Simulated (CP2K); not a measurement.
**BGeH5 (SMILES [BH2][GeH3]): levels of theory compared**

We compute a comparison of 4 runs (BLYP-D3(BJ)/DZVP-MOLOPT-SR-GTH, PBE/DZVP-MOLOPT-SR-GTH, PBE/TZV2P-MOLOPT-PBE-GTH, revPBE-D3(BJ)/TZV2P-MOLOPT-PBE-GTH) of BGeH5. 

Program for the calculation: CP2K 2026.2.

### Step 1. Starting point

BGeH5 has 7 atoms, charge 0, and is taken as a singlet. SMILES: `[BH2][GeH3]`. Geometry: relaxed at PBE0-D4/def2-TZVP.

Bond lengths: B1–Ge2 2.057 Å, B1–H3 1.195 Å, B1–H4 1.194 Å, Ge2–H5 1.542 Å, Ge2–H6 1.542 Å, Ge2–H7 1.538 Å. Angles: B1–Ge2–H5 109.6°, B1–Ge2–H6 109.7°, B1–Ge2–H7 114.9°, Ge2–B1–H3 119.1°, Ge2–B1–H4 122.6°, H5–Ge2–H6 106.6°, H5–Ge2–H7 107.9°, H6–Ge2–H7 107.9°, H3–B1–H4 118.3°.

### Step 2. A single-point energy at BLYP-D3(BJ)/DZVP-MOLOPT-SR-GTH (core potential) (run 1)

molecule.xyz reads:

```xyz
7

B      0.007500    -1.219800     0.268100
Ge     0.048900     0.786100    -0.183400
H     -1.044400    -1.784600     0.312800
H      0.997700    -1.849300     0.488600
H     -0.601100     1.019700    -1.562200
H     -0.799800     1.566200     0.840700
H      1.452500     1.413700    -0.210300
```

job.inp reads:

```
&global
  project job
  run_type ENERGY
  print_level MEDIUM
&end global

&force_eval
  method QUICKSTEP
  &dft
    basis_set_file_name BASIS_MOLOPT
    potential_file_name GTH_POTENTIALS
    &qs
      method GPW
      eps_default 1.0E-10
    &end qs
    &mgrid
      cutoff 400
      rel_cutoff 50
      ngrids 4
    &end mgrid
    &poisson
      periodic NONE
      poisson_solver WAVELET
    &end poisson
    &scf
      scf_guess ATOMIC
      eps_scf 1.0E-06
      max_scf 50
      &ot
        minimizer DIIS
        preconditioner FULL_ALL
      &end ot
      &outer_scf
        eps_scf 1.0E-06
        max_scf 8
      &end outer_scf
    &end scf
    &xc
      &xc_functional BLYP
      &end xc_functional
      &vdw_potential
        potential_type PAIR_POTENTIAL
        &pair_potential
          type DFTD3(BJ)
          parameter_file_name dftd3.dat
          reference_functional BLYP
          r_cutoff 15
        &end pair_potential
      &end vdw_potential
    &end xc
    &print
      &moments
        periodic F
        reference COM
        max_moment 1
      &end moments
      &mo_cubes
        nlumo 1
        nhomo -1
        write_cube F
      &end mo_cubes
      &hirshfeld OFF
      &end hirshfeld
    &end print
  &end dft
  &subsys
    &cell
      abc 13.4 13.4 13.4
      periodic NONE
    &end cell
    &topology
      coord_file_name molecule.xyz
      coord_file_format XYZ
      &center_coordinates
      &end center_coordinates
    &end topology
    &kind B
      basis_set DZVP-MOLOPT-SR-GTH-q3
      potential GTH-BLYP-q3
    &end kind
    &kind Ge
      basis_set DZVP-MOLOPT-SR-GTH-q4
      potential GTH-BLYP-q4
    &end kind
    &kind H
      basis_set DZVP-MOLOPT-SR-GTH-q1
      potential GTH-BLYP-q1
    &end kind
  &end subsys
&end force_eval
```

Command:

```bash
$ OMP_NUM_THREADS=1 cp2k.psmp job.inp > job.out
```

Log:

```text
CP2K| version string:                                       CP2K version 2026.2
[...]
 GLOBAL| Method name                                                        CP2K
[...]
 GLOBAL| Run type                                                         ENERGY
[...]
 DFT| Spin restricted Kohn-Sham (RKS) calculation                            RKS
 DFT| Multiplicity                                                             1
[...]
 DFT| Charge                                                                   0
[...]
 FUNCTIONAL| BECKE88:
 FUNCTIONAL| LYP:
[...]
 QS| Method:                                                                 GPW
[...]
 QS| Density cutoff [a.u.]:                                                200.0
[...]
 QS| Relative density cutoff [a.u.]:                                        25.0
[...]
                             - Atoms:                                          7
[...]
                             - Spherical basis functions:                     51
[...]
 Number of electrons:                                                         12
[...]
     1 OT DIIS     0.15E+00    3.9     0.14926698        -9.0936497404 -9.09E+00
[...]
    14 OT DIIS     0.15E+00    3.2     0.00000051        -9.5859878489 -4.30E-11
  *** SCF run converged in    14 steps ***
[...]
  Overlap energy of the core charge distribution:               0.00000575470664
  Self energy of the core charge distribution:                -21.39758118955414
  Core Hamiltonian energy:                                      6.44469966154450
  Hartree energy:                                               9.27716480624009
  Exchange-correlation energy:                                 -3.90267216413250
  Dispersion energy:                                           -0.00760471765476
  Total energy:                                                -9.58598784885017
[...]
                     Mulliken Population Analysis
 #  Atom  Element  Kind  Atomic population                           Net charge
       1     B        1          3.213239                             -0.213239
       2     Ge       2          4.082261                             -0.082261
       3     H        3          0.935059                              0.064941
       4     H        3          0.935007                              0.064993
       5     H        3          0.943622                              0.056378
       6     H        3          0.943675                              0.056325
       7     H        3          0.947136                              0.052864
 # Total charge                             12.000000                  0.000000
[...]
  Dipole moment [Debye]
    X= -0.1467680E-01 Y= -0.1381317E+00 Z=  0.3043096E-01  Total=      0.1422035
[...]
 HOMO - LUMO gap [eV] :    3.915782
 ENERGY| Total FORCE_EVAL ( QS ) energy [hartree]             -9.585987848850170
[...]
```

Run time: 48 s. Hardware: 1 thread of Arm Neoverse V2, shared host; peak memory 1.5 GiB.

### Step 3. A single-point energy at PBE/DZVP-MOLOPT-SR-GTH (core potential) (run 2)

calc.inp reads:

```
&GLOBAL
 PROJECT calc
 RUN_TYPE ENERGY
 PRINT_LEVEL MEDIUM
&END GLOBAL

&FORCE_EVAL
 METHOD QUICKSTEP
 &DFT
  BASIS_SET_FILE_NAME BASIS_MOLOPT
  POTENTIAL_FILE_NAME GTH_POTENTIALS
  ! Quickstep
  &QS
   METHOD GPW
   EPS_DEFAULT 1.0E-10
  &END QS
  ! real-space grids
  &MGRID
   CUTOFF 400
   REL_CUTOFF 50
   NGRIDS 4
  &END MGRID
  ! isolated system
  &POISSON
   PERIODIC NONE
   POISSON_SOLVER WAVELET
  &END POISSON
  &SCF
   SCF_GUESS ATOMIC
   EPS_SCF 1.0E-06
   MAX_SCF 80
   ADDED_MOS 10
   &DIAGONALIZATION
    ALGORITHM STANDARD
   &END DIAGONALIZATION
   &MIXING
    METHOD PULAY_MIXING
    ALPHA 0.2
    NBUFFER 8
   &END MIXING
  &END SCF
  ! functional
  &XC
   &XC_FUNCTIONAL PBE
   &END XC_FUNCTIONAL
  &END XC
  &PRINT
   &MOMENTS
    PERIODIC F
    REFERENCE COM
    MAX_MOMENT 1
   &END MOMENTS
   &MO ON
    ENERGIES T
    OCCUPATION_NUMBERS T
    NDIGITS 6
    &EACH
     QS_SCF 0
    &END EACH
    ADD_LAST NUMERIC
   &END MO
   &HIRSHFELD OFF
   &END HIRSHFELD
  &END PRINT
 &END DFT
 ! structure
 &SUBSYS
  &CELL
   ABC 13.4 13.4 13.4
   PERIODIC NONE
  &END CELL
  &COORD
   B      6.503450     5.621750     7.328850
   Ge     6.544850     7.627650     6.877350
   H      5.451550     5.056950     7.373550
   H      7.493650     4.992250     7.549350
   H      5.894850     7.861250     5.498550
   H      5.696150     8.407750     7.901450
   H      7.948450     8.255250     6.850450
  &END COORD
  &KIND B
   BASIS_SET DZVP-MOLOPT-SR-GTH-q3
   POTENTIAL GTH-PBE-q3
  &END KIND
  &KIND Ge
   BASIS_SET DZVP-MOLOPT-SR-GTH-q4
   POTENTIAL GTH-PBE-q4
  &END KIND
  &KIND H
   BASIS_SET DZVP-MOLOPT-SR-GTH-q1
   POTENTIAL GTH-PBE-q1
  &END KIND
 &END SUBSYS
&END FORCE_EVAL
```

Command:

```bash
$ OMP_NUM_THREADS=1 cp2k.psmp calc.inp > calc.out
```

Log:

```text
CP2K| version string:                                       CP2K version 2026.2
[...]
 GLOBAL| Method name                                                        CP2K
[...]
 GLOBAL| Run type                                                         ENERGY
[...]
 DFT| Spin restricted Kohn-Sham (RKS) calculation                            RKS
 DFT| Multiplicity                                                             1
[...]
 DFT| Charge                                                                   0
[...]
 FUNCTIONAL| PBE:
 QS| Method:                                                                 GPW
[...]
 QS| Density cutoff [a.u.]:                                                200.0
[...]
 QS| Relative density cutoff [a.u.]:                                        25.0
[...]
                             - Atoms:                                          7
[...]
                             - Spherical basis functions:                     51
[...]
 Number of electrons:                                                         12
[...]
     1 NoMix/Diag. 0.20E+00    4.1     1.13118000        -8.8742904914 -8.87E+00
[...]
    14 Pulay/Diag. 0.20E+00    3.8     0.00000043        -9.6037445212 -4.69E-06
  *** SCF run converged in    14 steps ***
[...]
  Overlap energy of the core charge distribution:               0.00000490955001
  Self energy of the core charge distribution:                -21.47017297874948
  Core Hamiltonian energy:                                      6.40111114640224
  Hartree energy:                                               9.38659040336610
  Exchange-correlation energy:                                 -3.92127800178928
  Total energy:                                                -9.60374452122040
[...]
                     Mulliken Population Analysis
 #  Atom  Element  Kind  Atomic population                           Net charge
       1     B        1          3.202395                             -0.202395
       2     Ge       2          4.187793                             -0.187793
       3     H        3          0.923129                              0.076871
       4     H        3          0.923335                              0.076665
       5     H        3          0.919753                              0.080247
       6     H        3          0.919810                              0.080190
       7     H        3          0.923786                              0.076214
 # Total charge                             12.000000                 -0.000000
[...]
  Dipole moment [Debye]
    X= -0.3121648E-01 Y= -0.1201449E+00 Z=  0.2488252E-01  Total=      0.1266033
 ENERGY| Total FORCE_EVAL ( QS ) energy [hartree]             -9.603744521220404
[...]
```

Wall time 58 s (1 thread of Arm Neoverse V2, shared host); peak memory 2.6 GiB.

Run 3 isn't shown in full; the table further down has it.

### Step 4. A single-point energy at revPBE-D3(BJ)/TZV2P-MOLOPT-PBE-GTH (core potential) (run 4)

qs.inp reads:

```
&FORCE_EVAL
    METHOD QS
    &DFT
        BASIS_SET_FILE_NAME BASIS_MOLOPT_UZH
        POTENTIAL_FILE_NAME POTENTIAL_UZH
        # Quickstep
        &QS
            METHOD GPW
            EPS_DEFAULT 1.0E-10
        &END QS
        &MGRID
            CUTOFF 400
            REL_CUTOFF 50
            NGRIDS 4
        &END MGRID
        # isolated system
        &POISSON
            PERIODIC NONE
            POISSON_SOLVER WAVELET
        &END POISSON
        # self-consistent field
        &SCF
            SCF_GUESS ATOMIC
            EPS_SCF 1.0E-06
            MAX_SCF 100
            ADDED_MOS 10
            &DIAGONALIZATION
                ALGORITHM STANDARD
            &END DIAGONALIZATION
            &MIXING
                METHOD BROYDEN_MIXING
                ALPHA 0.3
                NBUFFER 8
            &END MIXING
        &END SCF
        # exchange and correlation
        &XC
            &XC_FUNCTIONAL
                &PBE
                    PARAMETRIZATION REVPBE
                &END PBE
            &END XC_FUNCTIONAL
            &VDW_POTENTIAL
                POTENTIAL_TYPE PAIR_POTENTIAL
                &PAIR_POTENTIAL
                    TYPE DFTD3(BJ)
                    PARAMETER_FILE_NAME dftd3.dat
                    REFERENCE_FUNCTIONAL revPBE
                    R_CUTOFF 15
                &END PAIR_POTENTIAL
            &END VDW_POTENTIAL
        &END XC
        &PRINT
            &MOMENTS
                PERIODIC F
                REFERENCE COM
                MAX_MOMENT 1
            &END MOMENTS
            &MO ON
                ENERGIES T
                OCCUPATION_NUMBERS T
                NDIGITS 6
                &EACH
                    QS_SCF 0
                &END EACH
                ADD_LAST NUMERIC
            &END MO
            &HIRSHFELD OFF
            &END HIRSHFELD
        &END PRINT
    &END DFT
    &SUBSYS
        &CELL
            ABC 13.4 13.4 13.4
            PERIODIC NONE
        &END CELL
        &COORD
            SCALED T
            B    0.48533209   0.41953358   0.54692910
            Ge   0.48842164   0.56922761   0.51323507
            H    0.40683209   0.37738433   0.55026493
            H    0.55922761   0.37255597   0.56338433
            H    0.43991418   0.58666045   0.41033955
            H    0.42508582   0.62744403   0.58966045
            H    0.59316791   0.61606343   0.51122761
        &END COORD
        &KIND B
            BASIS_SET TZV2P-MOLOPT-PBE-GTH-q3
            POTENTIAL GTH-PBE-q3
        &END KIND
        &KIND Ge
            BASIS_SET TZV2P-MOLOPT-PBE-GTH-q4
            POTENTIAL GTH-PBE-q4
        &END KIND
        &KIND H
            BASIS_SET TZV2P-MOLOPT-PBE-GTH-q1
            POTENTIAL GTH-PBE-q1
        &END KIND
    &END SUBSYS
&END FORCE_EVAL

&GLOBAL
    PROJECT_NAME qs
    RUN_TYPE ENERGY
    PRINT_LEVEL MEDIUM
&END GLOBAL
```

Command:

```bash
$ OMP_NUM_THREADS=1 cp2k.psmp -i qs.inp > qs.out 2>&1
```

Log, shortened:

```text
CP2K| version string:                                       CP2K version 2026.2
[...]
 GLOBAL| Method name                                                        CP2K
[...]
 GLOBAL| Run type                                                         ENERGY
[...]
 DFT| Spin restricted Kohn-Sham (RKS) calculation                            RKS
 DFT| Multiplicity                                                             1
[...]
 DFT| Charge                                                                   0
[...]
 FUNCTIONAL| PBE:
[...]
 QS| Method:                                                                 GPW
[...]
 QS| Density cutoff [a.u.]:                                                200.0
[...]
 QS| Relative density cutoff [a.u.]:                                        25.0
[...]
                             - Atoms:                                          7
[...]
                             - Spherical basis functions:                    128
[...]
 Number of electrons:                                                         12
[...]
     1 NoMix/Diag. 0.30E+00    4.1     1.02528391        -9.1865968397 -9.19E+00
[...]
    24 Broy./Diag. 0.30E+00    4.3     0.00000079        -9.6592264144 -3.18E-07
  *** SCF run converged in    24 steps ***
[...]
  Overlap energy of the core charge distribution:               0.00000505669509
  Self energy of the core charge distribution:                -21.43742747202979
  Core Hamiltonian energy:                                      6.32289465272573
  Hartree energy:                                               9.41465095175741
  Exchange-correlation energy:                                 -3.95084488725727
  Dispersion energy:                                           -0.00850471631671
  Total energy:                                                -9.65922641442554
[...]
                     Mulliken Population Analysis
 #  Atom  Element  Kind  Atomic population                           Net charge
       1     B        1          2.818918                              0.181082
       2     Ge       2          3.866568                              0.133432
       3     H        3          1.009933                             -0.009933
[...]
  Dipole moment [Debye]
    X= -0.3080962E-03 Y= -0.4291525E+00 Z=  0.9799337E-01  Total=      0.4401985
 ENERGY| Total FORCE_EVAL ( QS ) energy [hartree]             -9.659226414425538
[...]
```

Run time: 1.7 min. Hardware: 1 thread of Arm Neoverse V2, shared host; peak memory 2.8 GiB.

### Step 5. All runs side by side

```
run                                                level  core potential  iteration cap  energy (Eh)  dipole moment (D)  HOMO energy (eV)  LUMO energy (eV)  wall time
  1      BLYP-D3(BJ)/DZVP-MOLOPT-SR-GTH (core potential)        GTH-BLYP             50    -9.585988               0.14             -6.80             -2.88       48 s
  2              PBE/DZVP-MOLOPT-SR-GTH (core potential)         GTH-PBE             80    -9.603745               0.13             -6.94             -3.11       58 s
  3            PBE/TZV2P-MOLOPT-PBE-GTH (core potential)         GTH-PBE            150    -9.616541               0.42             -7.16             -3.31       95 s
  4  revPBE-D3(BJ)/TZV2P-MOLOPT-PBE-GTH (core potential)         GTH-PBE            100    -9.659226               0.44             -7.13             -3.20    1.7 min
```

### Step 6. Results

| quantity | value |
| --- | --- |
| run 4: total energy | -9.65923 Eh |
| run 4: dipole moment | 0.44 D |
| run 4: HOMO energy | -7.13 eV |
| run 4: LUMO energy | -3.20 eV |
| run 4: HOMO–LUMO gap | 3.94 eV |
| run 4: dispersion energy | -22.33 kJ/mol |

**Reading.** The dipole moment (its size) runs from 0.13 D (PBE/DZVP-MOLOPT-SR-GTH) to 0.44 D (revPBE-D3(BJ)/TZV2P-MOLOPT-PBE-GTH). The two ends differ in method and basis. The HOMO–LUMO gap runs from 3.83 eV (PBE/DZVP-MOLOPT-SR-GTH) to 3.94 eV (revPBE-D3(BJ)/TZV2P-MOLOPT-PBE-GTH). Totals of different functionals can't be ranked against each other. All runs together took 5.1 min, the longest 1.7 min.
